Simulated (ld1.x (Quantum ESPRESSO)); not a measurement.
**Pseudopotential generation for Tb: TM, PBE**

Do these settings give a usable potential? It is generated, then checked for transferability, scattering, ghosts and hardness.

Program: ld1.x (Quantum ESPRESSO) 7.5. Reference atom: PBE, scalar-relativistic, spherical and spin-unpolarised. All values are calculated.

### 1 The design

The settings as typed:

| Quantity | Value |
| --- | --- |
| element | terbium (Tb, Z = 65) |
| type | norm-conserving Troullier–Martins (Kleinman–Bylander form) |
| frozen core | [Xe] |
| valence charge | 11 |
| reference configuration | 4f9 5d0 6s2 6p0 |
| partial waves | 6s (bound): rc 3.10 bohr; 6p (bound, empty): rc 3.90 bohr; 5d (bound, empty): rc 2.75 bohr; 4f (bound): rc 1.05 bohr |
| local potential | all-electron potential smoothed inside 1.15 bohr (lloc = -1) |
| core correction | not asked for |

The nodes and maxima of the atom's own shells, from an earlier all-electron run, set the scale for the radii.

All-electron outer shells of the reference configuration (PBE, scalar-relativistic, ld1.x):

| shell | level (eV) | outermost node (bohr) | outermost maximum (bohr) |
| --- | --- | --- | --- |
| 5s | -47.48 | 0.64 | 1.18 |
| 5p | -24.83 | 0.69 | 1.35 |
| 6s | -3.70 | 1.60 | 3.54 |
| 4f | -3.03 | – | 0.56 |
| 5d | -1.30 | 0.78 | 2.12 |
| 6p | -1.17 | 1.96 | 4.83 |

### 2 Generation

Tb.in reads:

```
 &input
   title='Tb', zed=65., rel=1, dft='PBE', iswitch=3,
   config='[Xe] 4f9 5d0 6s2 6p0',
   nld=4, rlderiv=4.25, eminld=-2.0, emaxld=5.0, deld=0.02
 /
 &inputp
   pseudotype=2, tm=.true., lloc=-1, rcloc=1.15,
   nlcc=.false.,
   file_pseudopw='Tb.UPF', file_wfcaegen='ae.wfc', file_wfcncgen='nc.wfc', file_beta='beta', file_chi='chi'
 /
4
6S  1  0   2.00   0.00  3.10  3.10  0.0
6P  2  1   0.00   0.00  3.90  3.90  0.0
5D  3  2   0.00   0.00  2.75  2.75  0.0
4F  4  3   9.00   0.00  1.05  1.05  0.0
 &test
   configts(1)='4f9 5d0 6s2 6p0'
 /
```

On the command line:

```sh
$ ld1.x < Tb.in > Tb.out
```

Output in Tb.out (without the banner and most projector matrices):

```text
     Program LD1 v.7.5
     --------------------------- All-electron run ----------------------------

     Tb
     scalar relativistic calculation

     atomic number is 65.00
     dft =PBE   lsd =0 sic =0 latt =0  beta=0.20 tr2=1.0E-14
     Exchange-correlation= PBE
                           (   1   4   3   4   0   0   0)
     mesh =1263 r(mesh) =  99.54529 a.u. xmin = -7.00 dx = 0.01250
     1 Ry =  13.60569312 eV, c = 137.03599908

     n l     nl                  e(Ry)          e(Ha)          e(eV)
     1 0     1S 1( 2.00)     -3811.8057     -1905.9029    -51862.2592
     2 0     2S 1( 2.00)      -631.8709      -315.9354     -8597.0414
     2 1     2P 1( 6.00)      -561.4285      -280.7143     -7638.6239
     3 0     3S 1( 2.00)      -140.1452       -70.0726     -1906.7726
     3 1     3P 1( 6.00)      -118.4253       -59.2126     -1611.2582
     4 0     4S 1( 2.00)       -27.7556       -13.8778      -377.6348
     4 1     4P 1( 6.00)       -20.6065       -10.3033      -280.3658
     3 2     3D 1(10.00)       -90.1443       -45.0722     -1226.4764
     5 0     5S 1( 2.00)        -3.4900        -1.7450       -47.4834
     5 1     5P 1( 6.00)        -1.8249        -0.9125       -24.8292
     4 2     4D 1(10.00)       -10.7983        -5.3992      -146.9188
     4 3     4F 1( 9.00)        -0.2226        -0.1113        -3.0293
     5 2     5D 1( 0.00)        -0.0956        -0.0478        -1.3001
     6 0     6S 1( 2.00)        -0.2723        -0.1361        -3.7045
     6 1     6P 1( 0.00)        -0.0861        -0.0431        -1.1719

     final scf error:  9.3E-15 reached in  29 iterations

     Etot =  -23417.890058 Ry,  -11708.945029 Ha, -318616.625721 eV

     Ekin =   25206.987023 Ry,   12603.493512 Ha,  342958.529995 eV
     Encl =  -57232.422066 Ry,  -28616.211033 Ha, -778686.771319 eV
     Eh   =    9119.289929 Ry,    4559.644965 Ha,  124074.260275 eV
     Exc  =    -511.744945 Ry,    -255.872472 Ha,   -6962.644673 eV

     normalization and overlap integrals

     s(1S/1S) =  1.000000  <r> =   0.0215  <r2> =    0.0006  r(max) =   0.0136
     s(2S/2S) =  1.000000  <r> =   0.0915  <r2> =    0.0099  r(max) =   0.0772
     s(2P/2P) =  1.000000  <r> =   0.0809  <r2> =    0.0080  r(max) =   0.0632
     s(3S/3S) =  1.000000  <r> =   0.2393  <r2> =    0.0655  r(max) =   0.2205
     s(3P/3P) =  1.000000  <r> =   0.2381  <r2> =    0.0657  r(max) =   0.2150
     s(4S/4S) =  1.000000  <r> =   0.5414  <r2> =    0.3309  r(max) =   0.5031
     s(4P/4P) =  1.000000  <r> =   0.5736  <r2> =    0.3743  r(max) =   0.5289
     s(3D/3D) =  1.000000  <r> =   0.2165  <r2> =    0.0551  r(max) =   0.1761
     s(5S/5S) =  1.000000  <r> =   1.3267  <r2> =    1.9829  r(max) =   1.1772
     s(5P/5P) =  1.000000  <r> =   1.5733  <r2> =    2.8232  r(max) =   1.3507
     s(4D/4D) =  1.000000  <r> =   0.6238  <r2> =    0.4517  r(max) =   0.5491
     s(4F/4F) =  1.000000  <r> =   0.9101  <r2> =    1.1651  r(max) =   0.5561
     s(5D/5D) =  1.000000  <r> =   3.4626  <r2> =   15.4701  r(max) =   2.1183
     s(6S/6S) =  1.000000  <r> =   4.1636  <r2> =   19.7612  r(max) =   3.5364
     s(6P/6P) =  1.000000  <r> =   5.9742  <r2> =   41.2636  r(max) =   4.8337

     ------------------------ End of All-electron run ------------------------

     --------------------- Generating NC pseudopotential ---------------------

      Generating local potential from pseudized AE potential:
      Matching radius rcloc =   1.1500

      Local pseudo, rcloc= 1.163 Estimated cut-off energy=    18.35 Ry

      Wfc   6S  rcut= 3.082  Using Troullier-Martins method

      Wfc   6P  rcut= 3.860  Using Troullier-Martins method

      Wfc   5D  rcut= 2.720  Using Troullier-Martins method

      Wfc   4F  rcut= 1.052  Using Troullier-Martins method

     ------------------- End of pseudopotential generation -------------------

     [... the all-electron block is printed once more ...]


     Computing logarithmic derivative in   4.23923
     Computing logarithmic derivative in   4.23923
     Computing the partial wave expansion
     R is outside the sphere for l=    0 j= 0.00
     R is outside the sphere for l=    1 j= 0.00
     R is outside the sphere for l=    2 j= 0.00
     R is outside the sphere for l=    3 j= 0.00

     ---------------------- Testing the pseudopotential ----------------------

     Tb
     scalar relativistic calculation

     atomic number is 65.00   valence charge is 11.00
     dft =PBE   lsd =0 sic =0 latt =0  beta=0.20 tr2=1.0E-14
     mesh =1263 r(mesh) =  99.54529 xmin = -7.00 dx = 0.01250

     n l     nl             e AE (Ry)        e PS (Ry)    De AE-PS (Ry)
     4 3     4F   1( 9.00)       -0.22265       -0.22259       -0.00006
     3 2     5D   1( 0.00)       -0.09556       -0.09556       -0.00000
     1 0     6S   1( 2.00)       -0.27228       -0.27228        0.00000
     2 1     6P   1( 0.00)       -0.08613       -0.08613       -0.00000

     eps = 6.2E-15  iter = 21

     Etot =  -23417.890058 Ry,  -11708.945029 Ha, -318616.625721 eV
     Etotps =   -91.647865 Ry,     -45.823933 Ha,   -1246.932732 eV

     Ekin =     293.388081 Ry,     146.694041 Ha,    3991.748201 eV
     Encl =    -338.068956 Ry,    -169.034478 Ha,   -4599.662466 eV
     Ehrt =      93.733084 Ry,      46.866542 Ha,    1275.303579 eV
     Ecxc =     -15.804325 Ry,      -7.902163 Ha,    -215.028797 eV
     Epseu=    -124.895750 Ry,     -62.447875 Ha,   -1699.293248 eV

     ---------------------- End of pseudopotential test ----------------------
```

Run time: 2.3 s. Hardware: 1 thread of Neoverse-V1, shared host. (Generation and the later configuration tests together.)

Partial waves on a coarse radial grid (AE all-electron, PS pseudo):

```
r (bohr)    6p AE   6p PS    5d AE   5d PS
   0.195  -0.0618  0.0013   0.0927  0.0031
   0.390   0.0889  0.0053  -0.1830  0.0235
   0.585   0.0551  0.0118  -0.1711  0.0719
   0.780  -0.0624  0.0209   0.0001  0.1487
   0.975  -0.1462  0.0325   0.1802  0.2435
   1.170  -0.1753  0.0466   0.3221  0.3402
   1.365  -0.1613  0.0631   0.4211  0.4233
   1.560  -0.1198  0.0821   0.4840  0.4839
   1.755  -0.0639  0.1034   0.5199  0.5207
   1.950  -0.0021  0.1272   0.5367  0.5377
   2.145   0.0600  0.1533   0.5407  0.5412
   2.340   0.1193  0.1818   0.5361  0.5363
   2.535   0.1741  0.2125   0.5262  0.5262
   2.730   0.2237  0.2447   0.5130  0.5130
   2.925   0.2679  0.2778   0.4980  0.4980
   3.120   0.3068  0.3105   0.4820  0.4820
   3.315   0.3404  0.3414   0.4655  0.4655
   3.510   0.3691  0.3692   0.4488  0.4488
   3.705   0.3929  0.3929   0.4318  0.4318
   3.900   0.4121  0.4121   0.4148  0.4148
   4.095   0.4269  0.4269   0.3976  0.3976
   4.290   0.4376  0.4376   0.3804  0.3804
   4.485   0.4447  0.4447   0.3632  0.3632
   4.680   0.4484  0.4484   0.3462  0.3462
   4.875   0.4491  0.4491   0.3295  0.3295
   5.070   0.4473  0.4473   0.3130  0.3130
```

### 3 Configuration tests

Tb.test.in reads:

```
 &input
   title='Tb', zed=65., rel=1, dft='PBE', iswitch=2,
   config='[Xe] 4f9 5d0 6s2 6p0'
 /
 &test
   file_pseudo='Tb.UPF', nconf=8,
   configts(1)='4f9 5d0 6s2 6p0',
   configts(2)='4f9 5d0 6s1 6p0',
   configts(3)='4f9 5d0 6s0 6p0',
   configts(4)='4f8 5d0 6s0 6p0',
   configts(5)='4f9 5d1 6s0 6p0',
   configts(6)='4f8 5d1 6s2 6p0',
   configts(7)='4f10 5d0 6s0 6p0',
   configts(8)='4f8 5d0 6s2 6p0'
 /
```

On the command line:

```sh
$ ld1.x < Tb.test.in > Tb.test.out
```

Tb.test.out, the pseudopotential blocks, each with the warnings that came before it:

```text
     ---------------------- Testing the pseudopotential ----------------------

     Tb
     scalar relativistic calculation

     atomic number is 65.00   valence charge is 11.00
     dft =PBE   lsd =0 sic =0 latt =0  beta=0.20 tr2=1.0E-14
     mesh =1263 r(mesh) =  99.54529 xmin = -7.00 dx = 0.01250

     n l     nl             e AE (Ry)        e PS (Ry)    De AE-PS (Ry)
     4 3     4F   1( 9.00)       -0.22265       -0.22259       -0.00006
     3 2     5D   1( 0.00)       -0.09556       -0.09556       -0.00000
     1 0     6S   1( 2.00)       -0.27228       -0.27228        0.00000
     2 1     6P   1( 0.00)       -0.08613       -0.08613       -0.00000

     eps = 1.5E-15  iter = 23

     Etot =  -23417.890058 Ry,  -11708.945029 Ha, -318616.625721 eV
     Etotps =   -91.647865 Ry,     -45.823933 Ha,   -1246.932732 eV

     Ekin =     293.388081 Ry,     146.694041 Ha,    3991.748202 eV
     Encl =    -338.068956 Ry,    -169.034478 Ha,   -4599.662466 eV
     Ehrt =      93.733084 Ry,      46.866542 Ha,    1275.303578 eV
     Ecxc =     -15.804325 Ry,      -7.902163 Ha,    -215.028797 eV
     Epseu=    -124.895750 Ry,     -62.447875 Ha,   -1699.293249 eV

     ---------------------- End of pseudopotential test ----------------------

     Warning: n=2, l=1 expected 0 nodes, found 1
     ---------------------- Testing the pseudopotential ----------------------

     Tb
     [...]
     n l     nl             e AE (Ry)        e PS (Ry)    De AE-PS (Ry)
     4 3     4F   1( 9.00)       -0.68946       -0.68813       -0.00132
     3 2     5D   1( 0.00)       -0.51132       -0.50866       -0.00266
     1 0     6S   1( 1.00)       -0.64230       -0.63759       -0.00471
     2 1     6P   1( 0.00)       -0.39677       -0.39677        0.00000

     eps = 5.2E-15  iter = 29

     Etot =  -23417.437082 Ry,  -11708.718541 Ha, -318610.462666 eV
     Etotps =   -91.195847 Ry,     -45.597923 Ha,   -1240.782707 eV
     dEtot_ae =       0.452976 Ry
     dEtot_ps =       0.452018 Ry,   Delta E=       0.000958 Ry

     [...]
     ---------------------- End of pseudopotential test ----------------------

     ---------------------- Testing the pseudopotential ----------------------

     Tb
     [...]
     n l     nl             e AE (Ry)        e PS (Ry)    De AE-PS (Ry)
     4 3     4F   1( 9.00)       -1.23653       -1.22467       -0.01186  !
     3 2     5D   1( 0.00)       -0.99868       -0.97498       -0.02370  !
     1 0     6S   1( 0.00)       -1.05344       -1.01130       -0.04214  !
     2 1     6P   1( 0.00)       -0.73916       -0.73916        0.00000

     eps = 2.8E-16  iter =  9

     Etot =  -23416.590081 Ry,  -11708.295041 Ha, -318598.938634 eV
     Etotps =   -90.369040 Ry,     -45.184520 Ha,   -1229.533431 eV
     dEtot_ae =       1.299977 Ry
     dEtot_ps =       1.278825 Ry,   Delta E=       0.021152 Ry

     [...]
     ---------------------- End of pseudopotential test ----------------------

     Warning: n=4, l=3 expected 0 nodes, found 1
     ---------------------- Testing the pseudopotential ----------------------

     Tb
     [...]
     n l     nl             e AE (Ry)        e PS (Ry)    De AE-PS (Ry)
     4 3     4F   1( 8.00)       -2.51531       -2.67999        0.16468  !
     3 2     5D   1( 0.00)       -1.82132       -1.83429        0.01296  !
     1 0     6S   1( 0.00)       -1.67715       -1.60956       -0.06759  !
     2 1     6P   1( 0.00)       -1.27135       -1.27135        0.00000

     eps = 4.2E-15  iter = 10

     Etot =  -23414.730380 Ry,  -11707.365190 Ha, -318573.636102 eV
     Etotps =   -88.445181 Ry,     -44.222591 Ha,   -1203.357992 eV
     dEtot_ae =       3.159679 Ry
     dEtot_ps =       3.202684 Ry,   Delta E=      -0.043006 Ry

     [...]
     ---------------------- End of pseudopotential test ----------------------

     ---------------------- Testing the pseudopotential ----------------------

     Tb
     [...]
     n l     nl             e AE (Ry)        e PS (Ry)    De AE-PS (Ry)
     4 3     4F   1( 9.00)       -0.56756       -0.54528       -0.02229  !
     3 2     5D   1( 1.00)       -0.43214       -0.42506       -0.00708  !
     1 0     6S   1( 0.00)       -0.58770       -0.57202       -0.01569  !
     2 1     6P   1( 0.00)       -0.35860       -0.41703        0.05844  !

     eps = 6.3E-15  iter = 15

     Etot =  -23417.293439 Ry,  -11708.646719 Ha, -318608.508297 eV
     Etotps =   -91.057864 Ry,     -45.528932 Ha,   -1238.905348 eV
     dEtot_ae =       0.596620 Ry
     dEtot_ps =       0.590002 Ry,   Delta E=       0.006618 Ry

     [...]
     ---------------------- End of pseudopotential test ----------------------

     ---------------------- Testing the pseudopotential ----------------------

     Tb
     [...]
     n l     nl             e AE (Ry)        e PS (Ry)    De AE-PS (Ry)
     4 3     4F   1( 8.00)       -0.65926       -0.77270        0.11344  !
     3 2     5D   1( 1.00)       -0.17811       -0.20025        0.02214  !
     1 0     6S   1( 2.00)       -0.30826       -0.30524       -0.00301
     2 1     6P   1( 0.00)       -0.09790       -0.09790        0.00000

     eps = 8.2E-15  iter = 31

     Etot =  -23417.588581 Ry,  -11708.794291 Ha, -318612.523920 eV
     Etotps =   -91.307259 Ry,     -45.653629 Ha,   -1242.298544 eV
     dEtot_ae =       0.301477 Ry
     dEtot_ps =       0.340607 Ry,   Delta E=      -0.039130 Ry

     [...]
     ---------------------- End of pseudopotential test ----------------------

     BEWARE! Errors in PS-KS equations
     Warning: n=1, l=0 expected 0 nodes, found 4
     Warning: n=3, l=2 expected 0 nodes, found 3
     ---------------------- Testing the pseudopotential ----------------------

     Tb
     [...]
     n l     nl             e AE (Ry)        e PS (Ry)    De AE-PS (Ry)
     4 3     4F   1(10.00)       -0.26556       -0.00020       -0.26536  !
     3 2     5D   1( 0.00)       -0.35798       -0.35798        0.00000
     1 0     6S   1( 0.00)       -0.54316       -0.54316        0.00000
     2 1     6P   1( 0.00)       -0.32901       -0.32901        0.00000

     eps = 2.6E-18  iter = 22

     Etot =  -23417.306725 Ry,  -11708.653362 Ha, -318608.689064 eV
     Etotps =    -0.002047 Ry,      -0.001023 Ha,      -0.027850 eV
     dEtot_ae =       0.583334 Ry
     dEtot_ps =      91.645818 Ry,   Delta E=     -91.062485 Ry

     [...]
     ---------------------- End of pseudopotential test ----------------------

     ---------------------- Testing the pseudopotential ----------------------

     Tb
     [...]
     n l     nl             e AE (Ry)        e PS (Ry)    De AE-PS (Ry)
     4 3     4F   1( 8.00)       -1.29901       -1.46383        0.16481  !
     3 2     5D   1( 0.00)       -0.72104       -0.75528        0.03423  !
     1 0     6S   1( 2.00)       -0.75870       -0.76120        0.00250
     2 1     6P   1( 0.00)       -0.47078       -0.47078        0.00000

     eps = 2.4E-15  iter = 19

     Etot =  -23417.151455 Ry,  -11708.575728 Ha, -318606.576513 eV
     Etotps =   -90.841000 Ry,     -45.420500 Ha,   -1235.954775 eV
     dEtot_ae =       0.738603 Ry
     dEtot_ps =       0.806865 Ry,   Delta E=      -0.068262 Ry

     [...]
     ---------------------- End of pseudopotential test ----------------------
```

1 test gave no usable energy difference (4f10 5d0 6s0 6p0).

Energies count from the reference configuration 4f9 5d0 6s2 6p0; the error is all-electron less pseudo. A star marks tests that logged a warning.

```tsv
valence configuration	charge	ΔE all-electron (eV)	error AE − PS (meV)
4f9 5d0 6s1 6p0 *	+1	6.163	+13
4f9 5d0 6s0 6p0	+2	17.687	+288
4f8 5d0 6s0 6p0 *	+3	42.990	-585
4f9 5d1 6s0 6p0	+1	8.117	+90
4f8 5d1 6s2 6p0	0	4.102	-532
4f8 5d0 6s2 6p0	+1	10.049	-929
```

### 4 Logarithmic derivatives

Taken from the files of the generation run. The phase is arctan(r·u′/u) with u = r·R, unwrapped, with energies in Ry. A pole is an energy at which the radial function vanishes at the test radius. The pseudo phase is shifted by a multiple of π to meet the all-electron one at the reference energy. Levels narrower than the energy grid can be missing from the poles. The last column is the largest difference on the grid between −1 and +1 Ry.

```tsv
channel	radius (bohr)	reference (Ry)	poles AE	poles PS	window around the reference with phases within 0.05 rad (Ry)	largest difference near zero (rad)
s	4.24	-0.27	0.34, 3.57	0.34, 3.16	below 1.3	0.010
p	4.24	-0.09	-1.82, 1.00, 4.46	0.48, 1.40	-1.8 to 0.1	2.997
d	4.24	-0.10	0.11, 2.30	0.11, 2.27	below 3.4	0.017
f	4.24	-0.22	-0.21, 1.70, 4.38	-0.21, 1.71, 4.42	below 2.7	0.004
```

Phases (rad) along the scan:

```
E (Ry)    p AE     p PS    d AE    d PS
 -2.00   1.377   -1.752   1.401   1.401
 -1.52  -1.774   -1.784   1.374   1.374
 -1.04  -1.833   -1.840   1.329   1.329
 -0.56  -1.966   -1.973   1.212   1.212
 -0.08  -2.688   -2.688  -0.918  -0.918
  0.40  -4.422   -4.556  -1.801  -1.801
  0.88  -4.681   -7.677  -2.533  -2.550
  1.36  -4.792   -7.846  -4.362  -4.372
  1.84  -4.918   -7.932  -4.619  -4.624
  2.32  -5.352   -8.038  -4.715  -4.721
  2.80  -7.356   -8.371  -4.788  -4.799
  3.28  -7.692  -10.413  -4.890  -4.928
  3.76  -7.785  -10.823  -5.259  -5.754
  4.24  -7.836  -10.921  -7.362  -7.577
  4.72  -7.874  -10.972  -7.696  -7.754
```

### 5 Cutoff and ghost test in a Bessel basis

This step uses the generator's waves and projectors in a separate script. Basis: spherical Bessel functions vanishing at 20 bohr, q² up to the cutoff; potential fixed at the reference.

All-electron valence levels (Ry): 6s -0.2723, 6p -0.0861, 5d -0.0956, 4f -0.2226. The lowest levels of each channel (Ry) by cutoff; the last column sums, over occupied levels, occupation times the distance from the level at 400 Ry. A positive value at high cutoff is not a bound level.

```csv
cutoff (Ry),s #1,s #2,s #3,p #1,p #2,d #1,f #1,Σ f·Δε (mRy)
8,-10.7072,-0.2718,0.0011,-2.0732,-0.0861,-0.0636,0.0939,2846.2
15,-15.5784,-0.2722,0.0010,-5.4891,-0.0861,-0.0931,0.0939,2845.2
25,-18.6722,-0.2723,-0.0293,-8.0836,-0.0861,-0.0955,0.0939,2845.0
40,-20.3237,-1.3918,-0.2723,-9.6535,-0.0861,-0.0956,0.0939,2845.0
55,-20.6956,-1.9800,-0.2723,-10.1845,-0.0861,-0.0956,0.0939,2845.0
90,-20.8141,-2.2749,-0.2723,-10.3850,-0.0861,-0.0956,0.0938,2844.9
120,-20.8190,-2.2940,-0.2723,-10.3952,-0.0861,-0.0956,0.0938,2844.8
180,-20.8194,-2.2959,-0.2723,-10.3959,-0.0861,-0.0956,0.0924,2832.1
260,-20.8194,-2.2959,-0.2723,-10.3959,-0.0861,-0.0956,-0.2117,95.2
400,-20.8194,-2.2959,-0.2723,-10.3959,-0.0861,-0.0956,-0.2223,0.0
```

The sum stays within 10 mRy only somewhere over 300 Ry and within 1 mRy only somewhere over 300 Ry. The sum leaves out empty levels, which can need more. Ghost test: ghost states, bound below the all-electron valence or empty levels of the same l: s at -283.3 eV, p at -141.4 eV, s at -31.2 eV.

### 6 Summary of results

| quantity | value |
| --- | --- |
| cutoffs for 10 and 1 mRy, occupied levels | over 300 Ry and over 300 Ry |
| bound ghosts | s at -283.26 eV, p at -141.44 eV, s at -31.24 eV |
| largest test error (AE − PS) | -929 meV, for 4f8 5d0 6s2 6p0 (1 test unsolved) |
| largest phase difference near zero energy, channels read | 2.997 rad |

In words: A bound ghost (s, p) makes it unfit for use: electrons can fall into a state that the atom doesn't have. The worst unpolarised test, 4f8 5d0 6s2 6p0, is off by 929 meV on 10.0 eV; by total energies transferability rates as poor. Of the tests 1 gave no usable energy difference, which is a warning in itself. By its cutoff, over 300 Ry for the looser tolerance, it is very hard. The slowest occupied level is 4f: taken alone it needs over 300 Ry to come within 1 mRy, against 8 Ry for 6s. Near zero energy the largest phase difference among the channels read is 3.00 rad, in the p channel. A step near π is an extra or missing state, not a misfit of shape. The pseudo curves have a pole with no partner nearby in the atom's: p at 0.48 Ry. At positive energy that is a spurious or a displaced resonance.
